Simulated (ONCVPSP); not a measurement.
# Pa: variants of one ONCV potential

One potential is built and tested. Then one design choice at a time is changed, to learn what it costs or gains.

The numbers are computed with ONCVPSP 4.0.1 (LDA (Perdew-Wang 92), fully relativistic, spin-unpolarised reference atom).

**1. Starting point**

Typed settings, in words:

```json
{
  "element": "protactinium (Pa, Z = 91)",
  "type": "optimised norm-conserving Vanderbilt (ONCV)",
  "frozen core": "[Xe] 4f14 5d10",
  "valence charge": "13",
  "reference configuration": "5f2 6s2 6p6 6d1 7s1 (charge +1)",
  "partial waves": "6s+7s: rc 2.45 bohr, ncon 4, nbas 8, qcut 5.8 1/bohr, 2 projectors; 6p: rc 2.90 bohr, ncon 5, nbas 8, qcut 4.1 1/bohr, 2 projectors, debl 1.7 Ha; 6d: rc 2.75 bohr, ncon 4, nbas 9, qcut 4.2 1/bohr, 1 projector; 5f: rc 1.85 bohr, ncon 5, nbas 10, qcut 9.9 1/bohr, local",
  "local potential": "the f channel",
  "core correction": "Teter function, parameters optimised by the program"
}
```

The outer shells as boxes (Hund's rule for the drawing; the calculation is spin-unpolarised):

```
[Xe] core
4f [↑↓][↑↓][↑↓][↑↓][↑↓][↑↓][↑↓]
5d [↑↓][↑↓][↑↓][↑↓][↑↓]
5f [↑ ][↑ ][  ][  ][  ][  ][  ]
6s [↑↓]
6p [↑↓][↑↓][↑↓]
6d [↑ ][  ][  ][  ][  ]
7s [↑ ]
```

The nodes and maxima of the atom's own shells, from an earlier all-electron run, set the scale for the radii.

All-electron outer shells of the reference configuration (LDA (PZ), scalar-relativistic, ld1.x):

```tsv
shell	level (eV)	outermost node (bohr)	outermost maximum (bohr)
5d	-99.15	0.43	0.82
6s	-51.93	0.80	1.39
6p	-28.54	0.91	1.65
7s	-9.40	1.79	3.37
5f	-8.47	0.45	1.11
6d	-8.03	1.10	2.43
7p	-5.44	2.23	4.49
```

**2. The first potential**

Pa.dat reads:

```
# ATOM AND REFERENCE CONFIGURATION
# atsym  z   nc   nv     iexc    psfile
  Pa 91.00   13    5  -001012      upf
#
#   n    l    f
    1    0    2.00
    2    0    2.00
    2    1    6.00
    3    0    2.00
    3    1    6.00
    3    2   10.00
    4    0    2.00
    4    1    6.00
    4    2   10.00
    4    3   14.00
    5    0    2.00
    5    1    6.00
    5    2   10.00
    5    3    2.00
    6    0    2.00
    6    1    6.00
    6    2    1.00
    7    0    1.00
#
# PSEUDOPOTENTIAL AND OPTIMIZATION
# lmax
    3
#
#   l,   rc,      ep,       ncon, nbas, qcut
    0    2.45    0.00    4    8    5.80
    1    2.90    0.00    5    8    4.10
    2    2.75    0.00    4    9    4.20
    3    1.85    0.00    5   10    9.90
#
# LOCAL POTENTIAL
# lloc, lpopt,  rc(5),   dvloc0
    3    5    1.85    0.00
#
# VANDERBILT-KLEINMAN-BYLANDER PROJECTORs
# l, nproj, debl
    0    2    3.40
    1    2    1.70
    2    1    2.30
    3    0    4.00
#
# MODEL CORE CHARGE
# icmod, fcfact, rcfact
    4    0.40    0.00
#
# LOG DERIVATIVE ANALYSIS
# epsh1, epsh2, depsh
   -3.00    5.00    0.02
#
# OUTPUT GRID
# rlmax, drl
    6.00    0.01
#
# TEST CONFIGURATIONS
# ncnf
    4
# nvcnf
#   n    l    f
    5
    5    3    2.00
    6    0    2.00
    6    1    6.00
    6    2    1.00
    7    0    2.00
#
    5
    5    3    2.00
    6    0    2.00
    6    1    6.00
    6    2    1.00
    7    0    0.00
#
    5
    5    3    2.00
    6    0    2.00
    6    1    6.00
    6    2    0.00
    7    0    0.00
#
    5
    5    3    2.00
    6    0    2.00
    6    1    6.00
    6    2    1.50
    7    0    1.50
#
```

Launch:

```bash
$ oncvpspr.x < Pa.dat > Pa.out
```

Output in Pa.out (without the consistency checks and plot data):

```text
ONCVPSP  (Optimized Norm-Conservinng Vanderbilt PSeudopotential)
relativistic version 4.0.1

#   n    l    f        energy (Ha)
    1    0    2.00    -4.1422427D+03
    2    0    2.00    -7.7058875D+02
    2    1    6.00    -6.0965445D+02    -7.4282813D+02
    3    0    2.00    -1.9389970D+02
    3    1    6.00    -1.5070237D+02    -1.8129307D+02
    3    2   10.00    -1.2440649D+02    -1.3065013D+02
    4    0    2.00    -4.9152767D+01
    4    1    6.00    -3.5561223D+01    -4.3500656D+01
    4    2   10.00    -2.5068204D+01    -2.6532158D+01
    4    3   14.00    -1.2823369D+01    -1.3200794D+01
    5    0    2.00    -1.1000804D+01
    5    1    6.00    -6.9652652D+00    -8.8250528D+00
    5    2   10.00    -3.5154769D+00    -3.7891267D+00
    5    3    2.00    -2.9574012D-01    -3.2185121D-01
    6    0    2.00    -1.8988468D+00
    6    1    6.00    -9.7188384D-01    -1.2758163D+00
    6    2    1.00    -2.8671205D-01    -3.0700977D-01
    7    0    1.00    -3.4486967D-01

Reference configufation results
  iterations    25
  all-electron total energy (Ha)   -2.72879687D+04

Begin loop to  construct optimized pseudo wave functions
and semi-local pseudopoentials for all angular momenta

Calculating optimized projector #   1

 for l=   0

    Fraction of norm inside rc  0.960110
    Optimizing pswf for qcut=   5.79 a_B^-1,  ecut=  16.79 Ha
    Residual kinetic energy error=  9.29D-08 Ha

    Energy error per electron        Cutoff
         Ha          eV             Ha
         0.01000     0.27211        7.91
         0.00100     0.02721       10.43
         0.00010     0.00272       12.58
         0.00001     0.00027       14.00

Calculating optimized projector #   2

 for l=   0

    Fraction of norm inside rc  0.103806
    Optimizing pswf for qcut=   5.79 a_B^-1,  ecut=  16.79 Ha
    Residual kinetic energy error=  2.20D-07 Ha

    Energy error per electron        Cutoff
         Ha          eV             Ha
         0.01000     0.27211        6.85
         0.00100     0.02721       10.07
         0.00010     0.00272       12.54
         0.00001     0.00027       14.22

   Wellstate for l =  1  n =  8 kap= -2
     eigenvalue =   0.7281
     asymptotic potential =   1.2281
     half-point radius =  5.2296

Calculating optimized projector #   1

 for l=   1

    Fraction of norm inside rc  0.920915
    Optimizing pswf for qcut=   4.09 a_B^-1,  ecut=   8.38 Ha
    Residual kinetic energy error=  1.26D-04 Ha

    Energy error per electron        Cutoff
         Ha          eV             Ha
         0.01000     0.27211        2.99
         0.00100     0.02721        5.26
         0.00010     0.00272        9.73
         0.00001     0.00027       22.15

Calculating optimized projector #   2

 for l=   1

    Fraction of norm inside rc  0.191640
    Optimizing pswf for qcut=   4.09 a_B^-1,  ecut=   8.38 Ha
    Residual kinetic energy error=  5.30D-04 Ha

    Energy error per electron        Cutoff
         Ha          eV             Ha
         0.01000     0.27211        3.48
         0.00100     0.02721        7.33
         0.00010     0.00272       16.53
         0.00001     0.00027       27.91

   Wellstate for l =  1  n =  8 kap=  1
     eigenvalue =   0.4242

Calculating optimized projector #   1

 for l=   1

    Fraction of norm inside rc  0.968281
    Optimizing pswf for qcut=   4.09 a_B^-1,  ecut=   8.38 Ha
    Residual kinetic energy error=  1.94D-05 Ha

    Energy error per electron        Cutoff
         Ha          eV             Ha
         0.01000     0.27211        4.20
         0.00100     0.02721        5.37
         0.00010     0.00272        6.66
         0.00001     0.00027       18.20

Calculating optimized projector #   2

 for l=   1

    Fraction of norm inside rc  0.235742
    Optimizing pswf for qcut=   4.09 a_B^-1,  ecut=   8.38 Ha
    Residual kinetic energy error=  2.55D-04 Ha

    Energy error per electron        Cutoff
         Ha          eV             Ha
         0.01000     0.27211        4.15
         0.00100     0.02721        5.54
         0.00010     0.00272       14.26
         0.00001     0.00027       28.02

Calculating optimized projector #   1

 for l=   2

    Fraction of norm inside rc  0.449313
    Optimizing pswf for qcut=   4.20 a_B^-1,  ecut=   8.81 Ha
    Residual kinetic energy error=  5.00D-06 Ha

    Energy error per electron        Cutoff
         Ha          eV             Ha
         0.01000     0.27211        3.08
         0.00100     0.02721        4.21
         0.00010     0.00272        5.24
         0.00001     0.00027        7.33

Calculating optimized projector #   1

 for l=   2

    Fraction of norm inside rc  0.496762
    Optimizing pswf for qcut=   4.20 a_B^-1,  ecut=   8.81 Ha
    Residual kinetic energy error=  3.30D-06 Ha

    Energy error per electron        Cutoff
         Ha          eV             Ha
         0.01000     0.27211        3.38
         0.00100     0.02721        4.66
         0.00010     0.00272        5.64
         0.00001     0.00027        7.18

Calculating optimized projector #   1

 for l=   3

    Fraction of norm inside rc  0.706247
    Optimizing pswf for qcut=   9.91 a_B^-1,  ecut=  49.11 Ha
    Residual kinetic energy error=  8.54D-07 Ha

    Energy error per electron        Cutoff
         Ha          eV             Ha
         0.01000     0.27211       30.39
         0.00100     0.02721       36.80
         0.00010     0.00272       41.46
         0.00001     0.00027       45.37

Calculating optimized projector #   1

 for l=   3

    Fraction of norm inside rc  0.729554
    Optimizing pswf for qcut=   9.91 a_B^-1,  ecut=  49.11 Ha
    Residual kinetic energy error=  1.01D-06 Ha

    Energy error per electron        Cutoff
         Ha          eV             Ha
         0.01000     0.27211       30.82
         0.00100     0.02721       37.11
         0.00010     0.00272       41.71
         0.00001     0.00027       45.63

Construct Vanderbilt / Kleinmman-Bylander projectors

B matrix Hermiticity error, ll=  0  kap= -1
   1   2    1.6133D-04

  Orthonormal projector coefficients  1.1621E+01  1.1847E+00

B matrix Hermiticity error, ll=  1  kap= -2
   1   2   -1.5094D-04

  Orthonormal projector coefficients  9.1020E+00  7.9368E-01

B matrix Hermiticity error, ll=  1  kap=  1
   1   2   -1.9964D-04

  Orthonormal projector coefficients  9.0856E+00  9.0645E-01

 Orthonormal scalar projector coefficients, l =  1
  9.0632E+00  8.3726E-01  2.5108E-02  2.2804E-03

 Orthonormal spin-orbit projector coefficients, l =  1
 -8.3718E-01  6.9570E-01  1.0551E-01 -2.8281E-02

 Orthonormal scalar projector coefficients, l =  2
  3.8191E+00  1.9725E-03

 Orthonormal spin-orbit projector coefficients, l =  2
 -1.2502E-01  4.0172E-02

 Orthonormal scalar projector coefficients, l =  3

 Orthonormal spin-orbit projector coefficients, l =  3

Model core correction analysis
  based on d2Exc/dn_idn_j

d2excae - all-electron derivatives

   -1.196897D-02   -1.277409D-02   -1.047498D-02   -5.454621D-03
   -3.476959D-03
   -1.277401D-02   -1.717164D-02   -1.381605D-02   -4.745247D-03
   -1.840676D-03
   -1.047491D-02   -1.381607D-02   -1.416513D-02   -8.088260D-03
   -3.659352D-03
[... 84 lines left out ...]
  relativistic with scalar and spin-orbit non-local projectors

   l  kap   rcore       rmatch      e in        delta e    norm test   slope test

   0  -1   2.4577442   2.5323666  -1.8988468   0.0000014   1.0001431   1.0001367
   0  -1   2.4577442   2.5323666  -0.3448697   0.0000017   1.0000280   1.0000227

   1  -2   2.9058965   2.9941258  -0.9718838  -0.0000996   1.0001111   1.0000146
   1   1   2.9058965   2.9941258  -1.2758163  -0.0001202   1.0001676   1.0000865
   1  -2   2.9058965   2.9941258   0.7281162  -0.0000338   1.0000661   1.0000661
   1   1   2.9058965   2.9941258   0.6487558  -0.0000134   1.0003302   1.0003302

   2  -3   2.7535839   2.8371887  -0.2867121  -0.0002700   0.9994894   0.9948656
   2   2   2.7535839   2.8371887  -0.3070098  -0.0003090   0.9999049   0.9962473

   3  -4   1.8553745   1.9117077  -0.2957401  -0.0109415   1.0061656   0.9797642
   3   3   1.8553745   1.9117077  -0.3218512   0.0151696   0.9912024   1.0262084

Ghost test for J = L + 1/2

 Testing for bound ghosts
   n   l    E NL Schr. Eq   E Basis Diag.   E Cutoff

       0                       -5.741907     43.86  WARNING - GHOST(-)
   1   0       -1.898845       -1.898803     43.86
   2   0       -0.344868       -0.336671     43.86

   2   1       -0.971885       -0.971851     36.16

   3   2       -0.286713       -0.285496     45.35

 Testing for highly-localized positive-energy ghosts
       l    <radius>/rc     E Basis Diag.   E Cutoff

       1        0.209757       -0.321541     36.16  WARNING - GHOST(+)

       2        0.313174       -0.213079     45.35  WARNING - GHOST(+)

Ghost test for J = L - 1/2

 Testing for bound ghosts
   n   l    E NL Schr. Eq   E Basis Diag.   E Cutoff

       0                       -5.741907     43.86  WARNING - GHOST(-)
   1   0       -1.898845       -1.898803     43.86
   2   0       -0.344868       -0.336671     43.86

   2   1       -1.275816       -1.275765     36.16

   3   2       -0.307008       -0.306152     45.35

 Testing for highly-localized positive-energy ghosts
       l    <radius>/rc     E Basis Diag.   E Cutoff

       1        0.202408        0.852194     36.16  WARNING - GHOST(+)

       2        0.807700        0.087471     45.35  WARNING - GHOST(+)

Test configuration 0

   n   l kap    f        eae           eps        diff
   1   0  -1  2.0000-4142.24265743
   2   0  -1  2.0000 -770.58875152
   2   1  -2  4.0000 -609.65445082
   2   1   1  2.0000 -742.82813255
   3   0  -1  2.0000 -193.89969931
   3   1  -2  4.0000 -150.70237312
   3   1   1  2.0000 -181.29306536
   3   2  -3  6.0000 -124.40649424
   3   2   2  4.0000 -130.65013424
   4   0  -1  2.0000  -49.15276699
   4   1  -2  4.0000  -35.56122266
   4   1   1  2.0000  -43.50065553
   4   2  -3  6.0000  -25.06820403
   4   2   2  4.0000  -26.53215769
   4   3  -4  8.0000  -12.82336917
   4   3   3  6.0000  -13.20079426
   5   0  -1  2.0000  -11.00080358
   5   1  -2  4.0000   -6.96526515
   5   1   1  2.0000   -8.82505280
   5   2  -3  6.0000   -3.51547693
   5   2   2  4.0000   -3.78912673
   5   3  -4  1.1429   -0.29574012   -0.30668158   -1.09E-02
   5   3   3  0.8571   -0.32185121   -0.30668158    1.52E-02
   6   0  -1  2.0000   -1.89884684   -1.89884543    1.40E-06
   6   1  -2  4.0000   -0.97188384   -0.97188468   -8.37E-07
   6   1   1  2.0000   -1.27581633   -1.27581621    1.20E-07
   6   2  -3  0.6000   -0.28671205   -0.28671279   -7.40E-07
   6   2   2  0.4000   -0.30700977   -0.30700797    1.80E-06
   7   0  -1  1.0000   -0.34486967   -0.34486800    1.67E-06

    Total energies and differences
      AE_ref= -2.72879687E+04  AE_tst= -2.72879687E+04  dif=  0.00E+00
      PS_ref= -4.41459266E+01  PS_tst= -4.41459266E+01  dif= -7.11E-15
      PSP excitation error=  7.11E-15

Test configuration 1

psatom_r: WARNING lschvkbb convergence error n,l,kap,iter=   3   2  -3

ea(ii),et,emin,emax -2.013931E-01 -2.215324E-01 -2.215324E-01 -2.215324E-01

psatom_r: WARNING lschvkbb convergence error n,l,kap,iter=   4   3  -4

ea(ii),et,emin,emax -2.088602E-01 -1.879742E-01 -1.879742E-01 -1.879742E-01

psatom_r: WARNING lschvkbb convergence error n,l,kap,iter=   1   0  -1

ea(ii),et,emin,emax -1.800167E+00 -1.620150E+00 -1.620150E+00 -1.620150E+00

psatom_r: WARNING lschvkbb convergence error n,l,kap,iter=   2   1  -2

ea(ii),et,emin,emax -8.738540E-01 -7.864686E-01 -7.864686E-01 -7.864686E-01

psatom_r: WARNING lschvkbb convergence error n,l,kap,iter=   3   2  -3

ea(ii),et,emin,emax -2.013931E-01 -2.215324E-01 -2.215324E-01 -2.215324E-01

psatom_r: WARNING lschvkbb convergence error n,l,kap,iter=   2   0  -1

ea(ii),et,emin,emax -2.629244E-01 -2.366320E-01 -2.366320E-01 -2.366320E-01
run_config_r: WARNING for fully non-local PS atom,
 WARNING no output for configuration 2

Test configuration 2

   n   l kap    f        eae           eps        diff
   1   0  -1  2.0000-4142.49926608
   2   0  -1  2.0000 -770.84376520
   2   1  -2  4.0000 -609.90943242
   2   1   1  2.0000 -743.08334222
   3   0  -1  2.0000 -194.15403406
   3   1  -2  4.0000 -150.95668950
   3   1   1  2.0000 -181.54744081
   3   2  -3  6.0000 -124.66080493
   3   2   2  4.0000 -130.90446541
   4   0  -1  2.0000  -49.40710238
   4   1  -2  4.0000  -35.81554509
   4   1   1  2.0000  -43.75499085
   4   2  -3  6.0000  -25.32249748
   4   2   2  4.0000  -26.78645865
   4   3  -4  8.0000  -13.07759864
   4   3   3  6.0000  -13.45502560
   5   0  -1  2.0000  -11.25471100
   5   1  -2  4.0000   -7.21912417
   5   1   1  2.0000   -9.07894669
   5   2  -3  6.0000   -3.76930679
   5   2   2  4.0000   -4.04295980
   5   3  -4  1.1429   -0.54612402   -0.55713280   -1.10E-02
   5   3   3  0.8571   -0.57279534   -0.55713280    1.57E-02
   6   0  -1  2.0000   -2.15249256   -2.15179126    7.01E-04
   6   1  -2  4.0000   -1.22243437   -1.22275289   -3.19E-04
   6   1   1  2.0000   -1.52853072   -1.52820294    3.28E-04
   6   2  -3  0.6000   -0.51225290   -0.51508218   -2.83E-03
   6   2   2  0.4000   -0.53600223   -0.53845191   -2.45E-03
   7   0  -1  0.0000   -0.54603092   -0.54603092    0.00E+00

    Total energies and differences
      AE_ref= -2.72879687E+04  AE_tst= -2.72875239E+04  dif=  4.45E-01
      PS_ref= -4.41459266E+01  PS_tst= -4.36998069E+01  dif=  4.46E-01
      PSP excitation error= -1.23E-03

Test configuration 3

   n   l kap    f        eae           eps        diff
   1   0  -1  2.0000-4142.84796981
   2   0  -1  2.0000 -771.19370304
   2   1  -2  4.0000 -610.25937694
   2   1   1  2.0000 -743.43323488
   3   0  -1  2.0000 -194.50209214
   3   1  -2  4.0000 -151.30467788
   3   1   1  2.0000 -181.89561032
   3   2  -3  6.0000 -125.00913283
   3   2   2  4.0000 -131.25288223
   4   0  -1  2.0000  -49.75456625
   4   1  -2  4.0000  -36.16292688
   4   1   1  2.0000  -44.10246543
   4   2  -3  6.0000  -25.66988691
   4   2   2  4.0000  -27.13388294
   4   3  -4  8.0000  -13.42483287
   4   3   3  6.0000  -13.80227476
   5   0  -1  2.0000  -11.60085945
   5   1  -2  4.0000   -7.56502236
   5   1   1  2.0000   -9.42502447
   5   2  -3  6.0000   -4.11515006
   5   2   2  4.0000   -4.38882654
   5   3  -4  1.1429   -0.88199686   -0.90098240   -1.90E-02
   5   3   3  0.8571   -0.90977536   -0.90098240    8.79E-03
   6   0  -1  2.0000   -2.49484974   -2.50129450   -6.44E-03
   6   1  -2  4.0000   -1.55231127   -1.56166056   -9.35E-03
   6   1   1  2.0000   -1.86619960   -1.87381452   -7.61E-03
   6   2  -3  0.0000   -0.79862678   -0.79862678    0.00E+00
   6   2   2  0.0000   -0.82750907   -0.82750907    0.00E+00
   7   0  -1  0.0000   -0.78974552   -0.78974552    0.00E+00

    Total energies and differences
      AE_ref= -2.72879687E+04  AE_tst= -2.72868602E+04  dif=  1.11E+00
      PS_ref= -4.41459266E+01  PS_tst= -4.30281605E+01  dif=  1.12E+00
      PSP excitation error= -9.22E-03

Test configuration 4

psatom_r: WARNING lschvkbb convergence error n,l,kap,iter=   3   2  -3

ea(ii),et,emin,emax -2.224781E-01 -2.447259E-01 -2.447259E-01 -2.447259E-01

psatom_r: WARNING lschvkbb convergence error n,l,kap,iter=   4   3  -4

ea(ii),et,emin,emax -2.298297E-01 -2.068468E-01 -2.068468E-01 -2.068468E-01

psatom_r: WARNING lschvkbb convergence error n,l,kap,iter=   1   0  -1

ea(ii),et,emin,emax -1.820916E+00 -1.638825E+00 -1.638825E+00 -1.638825E+00

psatom_r: WARNING lschvkbb convergence error n,l,kap,iter=   2   1  -2

ea(ii),et,emin,emax -8.948382E-01 -8.053543E-01 -8.053543E-01 -8.053543E-01

psatom_r: WARNING lschvkbb convergence error n,l,kap,iter=   3   2  -3

ea(ii),et,emin,emax -2.224781E-01 -2.447259E-01 -2.447259E-01 -2.447259E-01

psatom_r: WARNING lschvkbb convergence error n,l,kap,iter=   2   0  -1

ea(ii),et,emin,emax -2.830189E-01 -2.547170E-01 -2.547170E-01 -2.547170E-01
run_config_r: WARNING for fully non-local PS atom,
 WARNING no output for configuration 5
```

Wall time 19 s (1 thread, shared host).

Densities times 4π (e/bohr³); a dash where the program caps the true core:

```tsv
r (bohr)	pseudo valence	true core	model core
0.145	0.398	–	11.74
0.435	1.435	–	10.95
0.725	3.659	–	9.522
1.015	4.563	17.11	7.703
1.305	3.772	3.398	5.779
1.595	2.632	0.6223	4.002
1.885	1.624	0.1123	2.542
2.175	0.912	0.0204	1.467
2.465	0.4933	0.003743	0.7593
2.755	0.2734	0.000694	0.345
3.045	0.1603	0.0001302	0.1332
3.335	0.0994	2.464e-05	0.04108
3.625	0.06446	4.723e-06	0.008841
```

**3. The configuration tests of the same run**

2 tests gave no usable energy difference (5f2 6s2 6p6 6d1 7s2; 5f2 6s2 6p6 6d1.5 7s1.5).

Energies count from the reference configuration 5f2 6s2 6p6 6d1 7s1; the error is all-electron less pseudo.

| valence configuration | charge | ΔE all-electron (eV) | error AE − PS (meV) |
| --- | --- | --- | --- |
| 5f2 6s2 6p6 6d1 7s0 | +2 | 12.106 | -33 |
| 5f2 6s2 6p6 6d0 7s0 | +3 | 30.165 | -251 |

**4. Scattering by logarithmic derivatives**

Taken from the files of the generation run. The phase is arctan(r·R′/R) of the radial function R, unwrapped, with energies in Ha. A pole is an energy at which the radial function vanishes at the test radius. The pseudo phase is shifted by a multiple of π to meet the all-electron one at the reference energy. Levels narrower than the energy grid can be missing from the poles. The last column is the largest difference on the grid between −0.5 and +0.5 Ha.

| channel | radius (bohr) | reference (Ha) | poles AE | poles PS | window around the reference with phases within 0.05 rad (Ha) | largest difference near zero (rad) |
| --- | --- | --- | --- | --- | --- | --- |
| s | 2.49 | -0.34 | -1.72, 2.77 | -1.72, 2.72 | below 4.2 | 0.001 |
| p3/2 | 2.94 | -0.97 | -0.78, 2.33 | -0.78, -0.33, 2.33 | below -0.3 | 3.140 |
| p1/2 | 2.94 | -1.28 | -1.18, 1.82 | -1.18, 0.85, 1.84 | below 0.8 | 0.006 |
| d5/2 | 2.79 | -0.29 | 0.51, 4.28 | -0.21, 0.57, 4.32 | below -0.2 | 3.127 |
| d3/2 | 2.79 | -0.31 | 0.42, 4.13 | 0.04, 0.53, 4.29 | below 0.0 | 3.102 |
| f7/2 | 1.88 | -0.30 | 0.38 | 0.37 | below 1.5 | 0.021 |
| f5/2 | 1.88 | -0.32 | 0.32 | 0.37 | -0.6 to 1.2 | 0.028 |

Phases (rad) along the scan:

```tsv
E (Ha)	p3/2 AE	p3/2 PS	f5/2 AE	f5/2 PS
-2.98	1.379	1.379	1.271	1.274
-2.54	1.350	1.350	1.231	1.235
-2.10	1.300	1.300	1.169	1.175
-1.66	1.187	1.186	1.061	1.070
-1.22	0.312	0.310	0.813	0.834
-0.78	-1.571	-1.571	-0.014	0.043
-0.34	-1.808	-1.831	-1.123	-1.094
0.10	-2.148	-5.287	-1.481	-1.463
0.54	-3.595	-6.737	-1.644	-1.622
0.98	-4.386	-7.528	-1.769	-1.732
1.42	-4.569	-7.711	-1.912	-1.843
1.86	-4.653	-7.795	-2.152	-1.994
2.30	-4.709	-7.851	-2.704	-2.267
2.74	-4.758	-7.900	-3.642	-2.869
3.18	-4.815	-7.960	-4.161	-3.706
3.62	-4.913	-8.069	-4.377	-4.155
4.06	-5.225	-8.531	-4.489	-4.357
4.50	-7.057	-10.504	-4.558	-4.467
4.94	-7.602	-10.817	-4.607	-4.536
```

**5. Convergence and ghost test**

From the same output: the cutoffs (Ha) at which the residual kinetic energy of the hardest occupied pseudo-wave falls to 1 and 0.1 mHa per electron are 37 Ha and 42 Ha.

The program's own ghost test: GHOST(-) flagged for s at -156.2 eV; GHOST(+) flagged for p3/2 at -8.7 eV, d5/2 at -5.8 eV, p1/2 at 23.2 eV, d3/2 at 2.38 eV.

Cutoff (Ha) at which the first wave of each channel reaches a given error (Ha per electron):

```tsv
error	s	p	d	f
1.0e-02	7.9	3.0	3.1	30.4
3.2e-03	9.2	3.8	3.6	33.7
1.0e-03	10.4	5.3	4.2	36.8
3.2e-04	11.5	7.2	4.7	39.3
1.0e-04	12.6	9.7	5.2	41.5
3.2e-05	13.3	19.2	5.8	43.4
1.0e-05	14.0	22.1	7.3	45.4
```

[end of part 1 of 2]
